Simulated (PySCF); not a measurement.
# C₅H₉NSi: a tour of settings

Aim: see how C₅H₉NSi (`CC[Si]1(C#N)CC1`) answers to the choice of functional, basis, grid and SCF options, and what happens with inputs that are wrong on purpose.

Computed with PySCF 2.14.0, with density-fitted response routines of our own, on a single molecule, in the gas phase or a continuum. Atoms are numbered from 0 throughout.

## Step 1: Starting geometry

16 atoms, charge 0, multiplicity 1; geometry from: GFN2-xTB.

Bonds of the start (Å): C0–C1 1.53, C1–Si2 1.89, Si2–C3 1.86, C3–N4 1.15, Si2–C5 1.89, C5–C6 1.54, C6–Si2 1.88, C0–H7 1.09, C0–H8 1.09, C0–H9 1.09, C1–H10 1.09, C1–H11 1.09, C5–H12 1.08, C5–H13 1.08, C6–H14 1.08, C6–H15 1.08.

## Step 2: J couplings: HSE06/6-31++G** in tetrahydrofuran

Job settings and geometry (Å):

```
{"job": {"kind": "j", "xc": "HSE06", "basis": "6-31++G**", "solvent": "tetrahydrofuran", "scf": {"conv": 1e-07}}, "charge": 0, "multiplicity": 1}
C     -2.278925    -0.067140    -0.662366
C     -1.321355    -0.417705     0.474370
Si     0.410967     0.301973     0.210725
C      0.404208     2.130417    -0.109916
N      0.362684     3.257648    -0.314649
C      1.871284    -0.617254    -0.550522
C      1.997037    -0.379623     0.965959
H     -3.267551    -0.479827    -0.469211
H     -1.920940    -0.467134    -1.608478
H     -2.375298     1.011834    -0.765459
H     -1.251185    -1.502341     0.569864
H     -1.735579    -0.046709     1.413897
H      1.761800    -1.647928    -0.857365
H      2.586265    -0.093423    -1.168240
H      2.786697     0.289680     1.273554
H      1.962294    -1.263527     1.586429
```

Level: HSE06/6-31++G** indirect spin-spin coupling, non-relativistic, IEF-PCM tetrahydrofuran.

Launch:

```bash
> OMP_NUM_THREADS=1 python probes_run.py task.json out
```

One launch serves the whole session: the jobs run in the order shown.

What it wrote:

```text
final grid: 127312 points
cycle   1  E = -539.6969217322  dE =  6.329e-01  |g| = 5.399e-01  |ddm| = 4.293e+00
cycle   2  E = -539.5875774402  dE =  1.093e-01  |g| = 8.470e-01  |ddm| = 2.142e+00
cycle   3  E = -539.7679387462  dE = -1.804e-01  |g| = 2.023e-01  |ddm| = 1.385e+00
cycle   4  E = -539.7770227992  dE = -9.084e-03  |g| = 4.706e-02  |ddm| = 2.474e-01
cycle   5  E = -539.7774762718  dE = -4.535e-04  |g| = 1.823e-02  |ddm| = 9.095e-02
cycle   6  E = -539.7775713698  dE = -9.510e-05  |g| = 3.726e-03  |ddm| = 3.981e-02
cycle   7  E = -539.7775749724  dE = -3.603e-06  |g| = 8.758e-04  |ddm| = 9.448e-03
cycle   8  E = -539.7775751948  dE = -2.224e-07  |g| = 1.341e-04  |ddm| = 1.791e-03
cycle   9  E = -539.7775751991  dE = -4.294e-09  |g| = 5.500e-05  |ddm| = 3.938e-04
converged SCF energy = -539.7775751991

Indirect spin-spin couplings (Hz)
  i      j    bonds     total        FC       PSO       DSO        SD
  0 C    1 C    1     42.807    42.541     0.083     0.183         -
  0 C    2 Si   2      3.958     3.763     0.130    -0.014     0.079
  0 C    3 C    3     -0.007    -0.025    -0.014     0.032         -
  0 C    5 C    3      0.528     0.568    -0.011    -0.029         -
  0 C    6 C    3      2.829     2.924    -0.029    -0.066         -
  0 C    7 H    1    143.045   141.451     0.982     0.612         -
  0 C    8 H    1    141.200   139.559     0.990     0.651         -
  0 C    9 H    1    140.967   139.321     0.981     0.665         -
  0 C   10 H    2     -4.990    -5.101     0.285    -0.173         -
  0 C   11 H    2     -4.755    -4.878     0.290    -0.167         -
  0 C   14 H    4      0.421     0.563     0.143    -0.285         -
  0 C   15 H    4     -0.454    -0.350     0.096    -0.200         -
  1 C    2 Si   1    -81.041   -81.781     1.773    -0.113    -0.920
  1 C    3 C    2      6.152     6.185    -0.048     0.015         -
  1 C    4 N    3     -0.352    -0.381    -0.010     0.022     0.017
  1 C    5 C    2      0.381     0.405     0.015    -0.040         -
  1 C    6 C    2      0.899     0.949    -0.012    -0.039         -
  1 C    7 H    2     -3.205    -3.339     0.320    -0.186         -
  1 C    8 H    2     -3.621    -3.722     0.247    -0.146         -
  1 C    9 H    2     -4.020    -4.139     0.254    -0.134         -
  1 C   10 H    1    145.720   143.841     1.031     0.849         -
  1 C   11 H    1    145.186   143.296     1.048     0.842         -
  1 C   12 H    3      0.706     0.718     0.010    -0.021         -
  1 C   13 H    3     -0.128     0.079     0.145    -0.351         -
  1 C   14 H    3     -0.088     0.118     0.137    -0.344         -
  1 C   15 H    3      0.510     0.504     0.021    -0.014         -
  2 Si   3 C    1    -74.351   -75.406     1.734    -0.146    -0.533
  2 Si   4 N    2     -4.158    -3.880    -0.240    -0.031    -0.007
  2 Si   5 C    1    -37.946   -39.711     1.110    -0.096     0.752
  2 Si   6 C    1    -37.356   -39.114     1.127    -0.096     0.727
  2 Si   7 H    3    -21.029   -20.994    -0.216     0.240    -0.059
  2 Si   8 H    3     -2.497    -2.606     0.111    -0.067     0.066
  2 Si   9 H    3     -4.404    -4.406     0.039    -0.069     0.033
  2 Si  10 H    2      4.694     4.807     0.020     0.026    -0.159
  2 Si  11 H    2      9.370     9.265     0.223     0.029    -0.147
  2 Si  12 H    2      4.102     3.951    -0.188     0.159     0.181
  2 Si  13 H    2      5.220     4.976    -0.123     0.165     0.202
  2 Si  14 H    2      5.266     5.061    -0.117     0.166     0.156
  2 Si  15 H    2      3.949     3.777    -0.198     0.161     0.209
  3 C    4 N    1    -15.219   -11.907     1.755    -0.003    -5.063
  3 C    5 C    2      0.143     0.220    -0.080     0.003         -
  3 C    6 C    2     -0.324    -0.243    -0.081    -0.000         -
  3 C    9 H    4      0.182     0.011    -0.202     0.373         -
  3 C   10 H    3      5.130     5.308     0.139    -0.318         -
  3 C   11 H    3     -0.752    -0.769    -0.034     0.051         -
  3 C   12 H    3      0.315     0.475     0.140    -0.300         -
  3 C   13 H    3      1.383     1.326    -0.080     0.137         -
  3 C   14 H    3      1.530     1.479    -0.076     0.127         -
  3 C   15 H    3      0.297     0.462     0.142    -0.306         -
  4 N    5 C    3     -0.670    -0.743    -0.083     0.025     0.130
  4 N    6 C    3     -0.636    -0.704    -0.083     0.026     0.125
  4 N   10 H    4     -0.205    -0.250    -0.103     0.144     0.004
  4 N   11 H    4      0.175     0.121    -0.014     0.065     0.003
  5 C    6 C    1     18.137    18.396    -0.457     0.199         -
  5 C    7 H    4     -0.372    -0.264     0.123    -0.231         -
  5 C    9 H    4     -0.197    -0.069     0.055    -0.182         -
  5 C   10 H    3      0.112     0.083     0.026     0.003         -
  5 C   11 H    3      4.955     5.201     0.125    -0.371         -
  5 C   12 H    1    163.590   162.030     0.771     0.789         -
  5 C   13 H    1    165.214   163.673     0.752     0.789         -
  5 C   14 H    2     -3.859    -3.936     0.310    -0.233         -
  5 C   15 H    2     -3.825    -3.903     0.314    -0.236         -
  6 C    7 H    4      1.795     1.928     0.131    -0.264         -
  6 C    8 H    4     -0.189    -0.045     0.067    -0.210         -
  6 C    9 H    4     -0.203    -0.012     0.080    -0.271         -
  6 C   10 H    3     -0.315    -0.335     0.034    -0.014         -
  6 C   11 H    3      0.553     0.672     0.031    -0.150         -
  6 C   12 H    2     -3.837    -3.917     0.313    -0.233         -
  6 C   13 H    2     -3.871    -3.950     0.310    -0.231         -
  6 C   14 H    1    164.827   163.272     0.768     0.787         -
  6 C   15 H    1    163.940   162.373     0.780     0.787         -
  7 H    8 H    2    -15.978   -15.459     2.132    -2.651         -
  7 H    9 H    2    -16.225   -15.736     2.115    -2.604         -
  7 H   10 H    3      3.873     3.916     0.406    -0.449         -
  7 H   11 H    3      4.372     4.373     0.374    -0.375         -
  7 H   13 H    5     -0.422    -0.026     0.632    -1.028         -
  7 H   14 H    5     -0.195     0.246     0.653    -1.094         -
  7 H   15 H    5     -0.527    -0.244     0.455    -0.737         -
  8 H    9 H    2    -15.693   -15.286     2.057    -2.464         -
  8 H   10 H    3      3.287     3.279     0.412    -0.403         -
  8 H   11 H    3     13.419    14.234     1.944    -2.758         -
  8 H   12 H    5      0.175     0.023    -0.328     0.480         -
  8 H   14 H    5     -0.439     0.047     0.548    -1.034         -
  8 H   15 H    5     -0.324    -0.000     0.346    -0.670         -
  9 H   10 H    3     13.122    13.936     1.918    -2.732         -
  9 H   11 H    3      3.027     3.004     0.434    -0.410         -
  9 H   12 H    5     -0.325     0.016     0.420    -0.762         -
  9 H   13 H    5     -0.331     0.003     0.334    -0.668         -
  9 H   14 H    5     -0.543    -0.066     0.467    -0.944         -
  9 H   15 H    5     -0.479    -0.008     0.526    -0.997         -
 10 H   11 H    2    -17.684   -17.608     1.919    -1.995         -
 10 H   12 H    4      0.225    -0.064    -0.465     0.754         -
 10 H   13 H    4     -0.436     0.075     0.689    -1.200         -
 10 H   14 H    4     -0.553    -0.028     0.706    -1.231         -
 10 H   15 H    4      0.274     0.021    -0.411     0.664         -
 11 H   12 H    4     -1.117    -0.605     0.624    -1.137         -
 11 H   13 H    4      0.276     1.032     0.822    -1.579         -
 11 H   14 H    4     -0.498    -0.031     0.484    -0.951         -
 11 H   15 H    4      0.281     0.400     0.094    -0.212         -
 12 H   13 H    2    -14.530   -14.149     2.308    -2.689         -
 12 H   14 H    3      7.042     7.767     1.688    -2.414         -
 12 H   15 H    3     12.613    12.401     0.270    -0.058         -
 13 H   14 H    3     13.326    13.111     0.254    -0.039         -
 13 H   15 H    3      7.231     7.957     1.689    -2.415         -
 14 H   15 H    2    -14.596   -14.213     2.325    -2.708         -
```

It took 1.8 min on 1 thread, shared host.

This basis has no tight s functions, so the Fermi-contact terms are rough.

A choice of the couplings up to four bonds, sorted by the number of bonds, with means over like pairs; isotopes 13C, 1H, 15N, 29Si:

```tsv
pair	bonds	J (Hz)	Fermi contact (Hz)	dihedral (°)
C5–H13	1	165.0	163.5	–
C5–H12	1	163.8	162.2	–
C1–H10	1	145.5	143.6	–
C0–H7	1	141.7	140.1	–
C1–Si2	1	-81.0	-81.8	–
Si2–C3	1	-74.4	-75.4	–
C0–C1	1	42.8	42.5	–
Si2–C5	1	-37.7	-39.4	–
C5–C6	1	18.1	18.4	–
H10–H11	2	-17.7	-17.6	–
H7–H8	2	-16.0	-15.5	–
H12–H13	2	-14.6	-14.2	–
Si2–H10	2	7.0	7.0	–
C1–C3	2	6.2	6.2	–
Si2–H13	2	5.2	5.0	–
C0–H10	2	-4.9	-5.0	–
Si2–N4	2	-4.2	-3.9	–
Si2–H12	2	4.0	3.9	–
H13–H14	3	13.3	13.1	0
H12–H15	3	12.6	12.4	0
Si2–H7	3	-9.3	-9.3	–
H12–H14	3	7.1	7.9	133
H7–H10	3	6.9	7.1	–
C5–H11	3	2.3	2.4	–
C3–H10	3	2.2	2.3	–
C0–C5	3	1.7	1.7	–
C3–H13	3	1.5	1.4	-4
```

The spin-dipole term was solved for some atoms only; pairs without it lack that part.

Quadrupole couplings from the field gradients of the same density:

```tsv
atom	isotope	eQq/h (MHz)	η
N4	14N	-3.941	0.11
```

[end of part 1 of 2]
